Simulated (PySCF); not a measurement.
# C₈H₁₀: a tour of settings

Aim: see how C₈H₁₀ (`C#C[C@@H]1C=CCCC1`) answers to the choice of functional, basis, grid and SCF options.

Programs: PySCF 2.14.0, with density-fitted response routines of our own. Each step states its level of theory. These are calculated values for one molecule in the gas phase, unless marked as measured. Atoms are numbered from 0 throughout.

## 1. The starting structure

18 atoms, charge 0, multiplicity 1; geometry from: GFN2-xTB.

Bonds of the start (Å): C0–C1 1.20, C1–C2 1.46, C2–C3 1.51, C3–C4 1.32, C4–C5 1.50, C5–C6 1.53, C6–C7 1.52, C7–C2 1.53, C0–H8 1.05, C2–H9 1.10, C3–H10 1.08, C4–H11 1.08, C5–H12 1.09, C5–H13 1.10, C6–H14 1.09, C6–H15 1.09, C7–H16 1.09, C7–H17 1.09.

## 2. J couplings: LDA/pcSseg-1

What the job is given:

```
{"job": {"kind": "j", "xc": "LDA", "basis": "pcSseg-1", "scf": {"damp": 0.3}}, "charge": 0, "multiplicity": 1}
C      2.938888    -0.194994     0.771929
C      2.013646     0.104460     0.074675
C      0.871694     0.456467    -0.756152
C      0.054047     1.504342    -0.046350
C     -1.110443     1.253235     0.526826
C     -1.758987    -0.096148     0.538570
C     -0.761930    -1.193277     0.176367
C      0.024570    -0.785332    -1.064011
H      3.757454    -0.456623     1.373534
H      1.260056     0.877651    -1.693438
H      0.488180     2.494014    -0.011906
H     -1.660240     2.048525     1.012454
H     -2.189847    -0.285709     1.524957
H     -2.588868    -0.094514    -0.177308
H     -1.286977    -2.134596     0.001249
H     -0.064018    -1.339820     1.003872
H      0.672847    -1.600554    -1.391926
H     -0.668831    -0.550808    -1.874998
```

Level: LDA/pcSseg-1 indirect spin-spin coupling, non-relativistic, gas phase.

Command:

```
OMP_NUM_THREADS=1 python probes_run.py task.json out
```

The driver reads the jobs from task.json and runs them one after another.

Standard output:

```text
damping 0.30 in the first 6 cycles
final grid: 143384 points
cycle   1  E = -307.7224343259  dE =  8.593e-01  |g| = 6.867e-01  |ddm| = 4.049e+00
cycle   2  E = -307.7885578921  dE = -6.612e-02  |g| = 4.991e-01  |ddm| = 1.174e+00
cycle   3  E = -307.8057410548  dE = -1.718e-02  |g| = 4.283e-01  |ddm| = 9.762e-01
cycle   4  E = -307.8034391592  dE =  2.302e-03  |g| = 4.377e-01  |ddm| = 8.868e-01
cycle   5  E = -307.7613782575  dE =  4.206e-02  |g| = 5.959e-01  |ddm| = 9.351e-01
cycle   6  E = -307.2173173061  dE =  5.441e-01  |g| = 1.532e+00  |ddm| = 1.769e+00
cycle   7  E = -304.6013370897  dE =  2.616e+00  |g| = 3.364e+00  |ddm| = 4.423e+00
cycle   8  E = -307.8087873712  dE = -3.207e+00  |g| = 4.116e-01  |ddm| = 3.427e+00
cycle   9  E = -307.8234037145  dE = -1.462e-02  |g| = 3.309e-01  |ddm| = 5.726e-01
cycle  10  E = -307.8516470339  dE = -2.824e-02  |g| = 6.473e-02  |ddm| = 3.391e-01
cycle  11  E = -307.8525642656  dE = -9.172e-04  |g| = 2.661e-02  |ddm| = 7.653e-02
cycle  12  E = -307.8527299974  dE = -1.657e-04  |g| = 6.133e-03  |ddm| = 2.230e-02
cycle  13  E = -307.8527380215  dE = -8.024e-06  |g| = 2.360e-03  |ddm| = 6.685e-03
cycle  14  E = -307.8527392893  dE = -1.268e-06  |g| = 8.670e-04  |ddm| = 3.062e-03
cycle  15  E = -307.8527394714  dE = -1.821e-07  |g| = 1.769e-04  |ddm| = 8.088e-04
cycle  16  E = -307.8527394790  dE = -7.619e-09  |g| = 5.083e-05  |ddm| = 2.593e-04
cycle  17  E = -307.8527394796  dE = -5.995e-10  |g| = 1.872e-05  |ddm| = 9.947e-05
converged SCF energy = -307.8527394796

Indirect spin-spin couplings (Hz)
  i      j    bonds     total        FC       PSO       DSO        SD
  0 C    1 C    1    191.989   185.816     6.053     0.120         -
  0 C    2 C    2      8.904     9.251    -0.231    -0.115         -
  0 C    3 C    3      1.693     1.726     0.010    -0.043         -
  0 C    4 C    4      0.290     0.303     0.035    -0.047         -
  0 C    7 C    3      1.918     1.986    -0.018    -0.050         -
  0 C    8 H    1    198.080   197.960    -0.372     0.492         -
  0 C    9 H    3      2.627     2.401     0.631    -0.405         -
  0 C   10 H    4     -0.171    -0.119     0.115    -0.167         -
  0 C   17 H    4      1.079     1.073     0.395    -0.389         -
  1 C    2 C    1     73.005    74.565    -1.839     0.279         -
  1 C    3 C    2     -4.348    -4.209    -0.209     0.070         -
  1 C    4 C    3      3.225     3.127     0.113    -0.015         -
  1 C    5 C    4     -0.793    -0.796     0.018    -0.015         -
  1 C    6 C    3      0.850     0.843    -0.035     0.042         -
  1 C    7 C    2     -2.428    -2.341    -0.142     0.056         -
  1 C    8 H    2     33.586    29.423     5.335    -1.172         -
  1 C    9 H    2     -8.120    -8.081    -0.060     0.021         -
  1 C   10 H    3      0.814     0.775    -0.004     0.044         -
  1 C   11 H    4     -1.305    -1.295     0.230    -0.240         -
  1 C   12 H    5      1.502     1.518     0.129    -0.145         -
  1 C   13 H    5      3.100     3.121     0.238    -0.259         -
  1 C   14 H    4     -0.261    -0.248     0.196    -0.209         -
  1 C   16 H    3      3.504     3.395    -0.125     0.233         -
  1 C   17 H    3      7.569     7.574     0.352    -0.358         -
  2 C    3 C    1     45.981    46.590    -0.888     0.280         -
  2 C    4 C    2     -0.361     0.015    -0.382     0.005         -
  2 C    5 C    3      3.630     3.728    -0.115     0.017         -
  2 C    6 C    2     -1.615    -1.576    -0.092     0.053         -
  2 C    7 C    1     38.075    37.941    -0.139     0.272         -
  2 C    8 H    3      1.832     1.809     0.460    -0.437         -
  2 C    9 H    1    133.894   131.878     0.862     1.153         -
  2 C   10 H    2      3.358     3.458    -0.000    -0.100         -
  2 C   11 H    3      6.250     6.422     0.246    -0.418         -
  2 C   12 H    4     -0.806    -0.725     0.213    -0.294         -
  2 C   13 H    4     -1.039    -0.990     0.106    -0.155         -
  2 C   14 H    3      6.062     6.125     0.306    -0.369         -
  2 C   15 H    3      3.228     3.147    -0.109     0.189         -
  2 C   16 H    2     -0.905    -0.936     0.016     0.014         -
  2 C   17 H    2      0.339     0.312    -0.026     0.054         -
  3 C    4 C    1     91.416   100.887    -9.694     0.222         -
  3 C    5 C    2     -0.884    -0.412    -0.460    -0.013         -
  3 C    6 C    3      5.542     5.680    -0.164     0.026         -
  3 C    7 C    2     -0.695    -0.621    -0.113     0.039         -
  3 C    8 H    4     -1.026    -0.969     0.175    -0.232         -
  3 C    9 H    2     -4.795    -4.794    -0.006     0.005         -
  3 C   10 H    1    139.982   138.576     0.454     0.952         -
  3 C   11 H    2      0.932     2.663    -1.338    -0.393         -
  3 C   12 H    3      4.238     4.391     0.243    -0.396         -
  3 C   13 H    3      4.273     4.445     0.089    -0.260         -
  3 C   14 H    4     -0.447    -0.272     0.213    -0.388         -
  3 C   15 H    4     -0.379    -0.291    -0.140     0.051         -
  3 C   16 H    3      5.304     5.425     0.280    -0.401         -
  3 C   17 H    3      0.348     0.390    -0.071     0.030         -
  4 C    5 C    1     45.772    46.882    -1.345     0.235         -
  4 C    6 C    2     -1.336    -1.186    -0.182     0.032         -
  4 C    7 C    3      4.944     5.070    -0.152     0.025         -
  4 C    9 H    3      3.603     3.739     0.242    -0.378         -
  4 C   10 H    2      0.150     1.852    -1.298    -0.403         -
  4 C   11 H    1    135.652   134.268     0.481     0.903         -
  4 C   12 H    2     -3.415    -3.284    -0.060    -0.071         -
  4 C   13 H    2     -3.532    -3.545     0.052    -0.039         -
  4 C   14 H    3      6.294     6.434     0.270    -0.409         -
  4 C   15 H    3      0.605     0.658    -0.082     0.030         -
  4 C   16 H    4     -0.325    -0.149     0.214    -0.390         -
  4 C   17 H    4     -0.326    -0.224    -0.136     0.034         -
  5 C    6 C    1     37.912    37.877    -0.196     0.231         -
  5 C    7 C    2     -1.403    -1.269    -0.172     0.038         -
  5 C    9 H    4     -0.692    -0.600     0.219    -0.311         -
  5 C   10 H    3      5.731     5.948     0.242    -0.459         -
  5 C   11 H    2      3.272     3.488    -0.004    -0.211         -
  5 C   12 H    1    126.125   124.007     1.210     0.908         -
  5 C   13 H    1    124.205   122.012     1.249     0.945         -
  5 C   14 H    2     -0.964    -0.930     0.064    -0.098         -
  5 C   15 H    2     -0.644    -0.658     0.053    -0.039         -
  5 C   16 H    3      5.967     6.054     0.315    -0.402         -
  5 C   17 H    3      3.011     2.942    -0.066     0.136         -
  6 C    7 C    1     37.443    37.620    -0.416     0.239         -
  6 C    9 H    3      4.173     4.250     0.319    -0.397         -
  6 C   10 H    4     -0.317    -0.228     0.288    -0.378         -
  6 C   11 H    3      4.006     4.113     0.305    -0.412         -
  6 C   12 H    2     -0.316    -0.311     0.088    -0.093         -
  6 C   13 H    2     -1.761    -1.788     0.103    -0.076         -
  6 C   14 H    1    125.149   123.049     1.177     0.923         -
  6 C   15 H    1    127.045   125.026     1.002     1.017         -
  6 C   16 H    2     -1.069    -1.039     0.043    -0.073         -
  6 C   17 H    2     -1.163    -1.183     0.070    -0.049         -
  7 C    8 H    4     -1.155    -1.087     0.184    -0.252         -
  7 C    9 H    2     -1.656    -1.675     0.041    -0.022         -
  7 C   10 H    3      3.240     3.329     0.316    -0.405         -
  7 C   11 H    4     -0.328    -0.233     0.279    -0.373         -
  7 C   12 H    3      5.872     5.971     0.305    -0.403         -
  7 C   13 H    3      0.989     0.966    -0.004     0.027         -
  7 C   14 H    2     -0.382    -0.344     0.043    -0.082         -
  7 C   15 H    2     -1.526    -1.555     0.035    -0.006         -
  7 C   16 H    1    127.442   125.507     0.971     0.964         -
  7 C   17 H    1    125.863   123.818     1.042     1.003         -
  8 H    9 H    4     -1.729    -1.504     1.284    -1.508         -
  8 H   11 H    6     -0.223    -0.061     0.667    -0.829         -
  8 H   13 H    7     -0.192    -0.021     0.816    -0.987         -
  8 H   14 H    6     -0.168    -0.009     0.646    -0.804         -
  8 H   17 H    5     -0.310    -0.090     1.108    -1.328         -
  9 H   10 H    3      3.094     3.021     0.046     0.027         -
  9 H   11 H    4     -1.196    -0.939     1.346    -1.603         -
  9 H   12 H    5     -0.166     0.094     1.429    -1.689         -
  9 H   13 H    5      1.524     1.692     0.793    -0.962         -
  9 H   14 H    4      0.279     0.485     1.499    -1.706         -
  9 H   15 H    4     -0.437    -0.212     1.435    -1.660         -
  9 H   16 H    3      0.527     0.587     0.376    -0.436         -
  9 H   17 H    3      2.741     2.674    -0.254     0.321         -
 10 H   11 H    3      5.757     6.129     0.016    -0.388         -
 10 H   12 H    4     -1.123    -0.840     1.355    -1.639         -
 10 H   13 H    4     -2.088    -1.798     1.307    -1.597         -
 10 H   15 H    5     -0.172     0.049     0.954    -1.175         -
 10 H   16 H    4      0.550     0.776     1.580    -1.805         -
 10 H   17 H    4     -0.463    -0.255     1.067    -1.275         -
 11 H   12 H    3      3.237     3.244     0.144    -0.151         -
 11 H   13 H    3      0.620     0.749     0.743    -0.871         -
 11 H   14 H    4      0.279     0.510     1.532    -1.762         -
 11 H   15 H    4     -0.566    -0.343     1.039    -1.262         -
 12 H   13 H    2    -10.109   -10.136     2.057    -2.030         -
 12 H   14 H    3      0.611     0.738     0.477    -0.604         -
 12 H   15 H    3      1.996     1.994    -0.123     0.125         -
 12 H   16 H    4      0.466     0.682     1.499    -1.715         -
 12 H   17 H    4     -0.401    -0.180     1.376    -1.597         -
 13 H   14 H    3      2.562     2.566    -0.021     0.016         -
 13 H   15 H    3      6.956     7.310     2.244    -2.598         -
 13 H   16 H    4     -0.599    -0.393     1.163    -1.369         -
 13 H   17 H    4     -0.225    -0.406    -1.219     1.400         -
 14 H   15 H    2     -7.364    -7.370     1.974    -1.968         -
 14 H   16 H    3      2.344     2.383     0.055    -0.094         -
 14 H   17 H    3      0.642     0.724     0.324    -0.407         -
 15 H   16 H    3      0.720     0.766     0.196    -0.242         -
 15 H   17 H    3      8.268     8.628     2.271    -2.631         -
 16 H   17 H    2     -7.211    -7.218     1.965    -1.959         -
```

Run time: 30 s. Hardware: 1 thread of Arm Neoverse V2, shared host; peak memory 0.62 GiB.

The basis is not made for couplings: without tight functions at the nuclei these values are rough.

Beyond four bonds or across contacts, the largest of 1 Hz or more: C1–H13 3.1 Hz, H9–H13 1.5 Hz, C1–H12 1.5 Hz.

Couplings of 1 Hz or more over one to four bonds, nine at most for each number (isotopes 13C, 1H):

```tsv
pair	bonds	J (Hz)	Fermi contact (Hz)	dihedral (°)
C0–H8	1	198.1	198.0	–
C0–C1	1	192.0	185.8	–
C3–H10	1	140.0	138.6	–
C4–H11	1	135.7	134.3	–
C2–H9	1	133.9	131.9	–
C7–H16	1	127.4	125.5	–
C6–H15	1	127.0	125.0	–
C5–H12	1	126.1	124.0	–
C7–H17	1	125.9	123.8	–
C1–H8	2	33.6	29.4	–
H12–H13	2	-10.1	-10.1	–
C0–C2	2	8.9	9.3	–
C1–H9	2	-8.1	-8.1	–
H14–H15	2	-7.4	-7.4	–
H16–H17	2	-7.2	-7.2	–
C3–H9	2	-4.8	-4.8	–
C1–C3	2	-4.3	-4.2	–
C4–H13	2	-3.5	-3.5	–
H15–H17	3	8.3	8.6	-175
C1–H17	3	7.6	7.6	-166
H13–H15	3	7.0	7.3	-167
C4–H14	3	6.3	6.4	-169
C2–H11	3	6.2	6.4	-179
C2–H14	3	6.1	6.1	-174
C5–H16	3	6.0	6.1	-175
C7–H12	3	5.9	6.0	-169
H10–H11	3	5.8	6.1	2
H10–H13	4	-2.1	-1.8	–
H8–H9	4	-1.7	-1.5	–
C1–H11	4	-1.3	-1.3	–
H9–H11	4	-1.2	-0.9	–
C7–H8	4	-1.2	-1.1	–
H10–H12	4	-1.1	-0.8	–
C0–H17	4	1.1	1.1	–
C2–H13	4	-1.0	-1.0	–
C3–H8	4	-1.0	-1.0	–
```

The spin-dipole term was not solved, so all couplings lack that part.

## 3. TDDFT and polarisability: PBE0/pcseg-1

The job, as its differences from that of step 2:

```diff
@@ -1,4 +1,4 @@
-{"job": {"kind": "j", "xc": "LDA", "basis": "pcSseg-1", "scf": {"damp": 0.3}}, "charge": 0, "multiplicity": 1}
+{"job": {"kind": "uv", "xc": "PBE0", "basis": "pcseg-1", "nstates": 6, "ntriplets": 2, "tda": true, "scf": {"max_cycle": 65}}, "charge": 0, "multiplicity": 1}
 C      2.938888    -0.194994     0.771929
-C      2.013646     0.104460     0.074675
+C      2.476267    -0.045267     0.423302
 C      0.871694     0.456467    -0.756152
```

Level: TDA PBE0/pcseg-1, vertical, gas phase, core orbitals frozen in the response.

Standard output:

```text
final grid: 143384 points
cycle   1  E = -306.9397583673  dE =  3.553e+00  |g| = 1.229e+00  |ddm| = 8.615e+00
cycle   2  E = -306.4484651635  dE =  4.913e-01  |g| = 1.764e+00  |ddm| = 4.212e+00
cycle   3  E = -307.3429770108  dE = -8.945e-01  |g| = 1.862e-01  |ddm| = 3.864e+00
cycle   4  E = -307.3449536069  dE = -1.977e-03  |g| = 1.721e-01  |ddm| = 7.926e-01
cycle   5  E = -307.3528547136  dE = -7.901e-03  |g| = 1.817e-02  |ddm| = 4.276e-01
cycle   6  E = -307.3529233960  dE = -6.868e-05  |g| = 7.973e-03  |ddm| = 4.238e-02
cycle   7  E = -307.3529384570  dE = -1.506e-05  |g| = 2.603e-03  |ddm| = 1.177e-02
cycle   8  E = -307.3529400942  dE = -1.637e-06  |g| = 6.379e-04  |ddm| = 4.426e-03
cycle   9  E = -307.3529402034  dE = -1.092e-07  |g| = 1.207e-04  |ddm| = 1.226e-03
cycle  10  E = -307.3529402070  dE = -3.691e-09  |g| = 3.112e-05  |ddm| = 4.042e-04
cycle  11  E = -307.3529402073  dE = -2.506e-10  |g| = 5.412e-06  |ddm| = 9.780e-05
converged SCF energy = -307.3529402073

Static polarisability (au): isotropic 76.309, principal 64.066 68.779 96.080

Singlet excitations
state   eV       nm        f      main configurations
  1   6.5757    188.5   0.25559   H->L 0.65, H->L+1 0.28
  2   7.0285    176.4   0.17229   H->L+1 0.58, H->L 0.17, H->L+2 0.11
  3   7.2045    172.1   0.03773   H-1->L 0.54, H-2->L 0.26
  4   7.4420    166.6   0.04386   H-2->L 0.48, H->L+2 0.39
  5   7.7392    160.2   0.00933   H-3->L 0.59, H->L+2 0.17
  6   7.8177    158.6   0.00058   H->L+3 0.94

Triplet excitations (Tamm-Dancoff, eV): 3.9259 5.2952
```

Run time: 31 s. Hardware: 1 thread of Arm Neoverse V2, shared host; peak memory 0.67 GiB.

A normal end doesn't make this result sound: one atom of the first bond was moved so that the bond is 0.5 times as long.

(Part 1 of 2 ends here.)
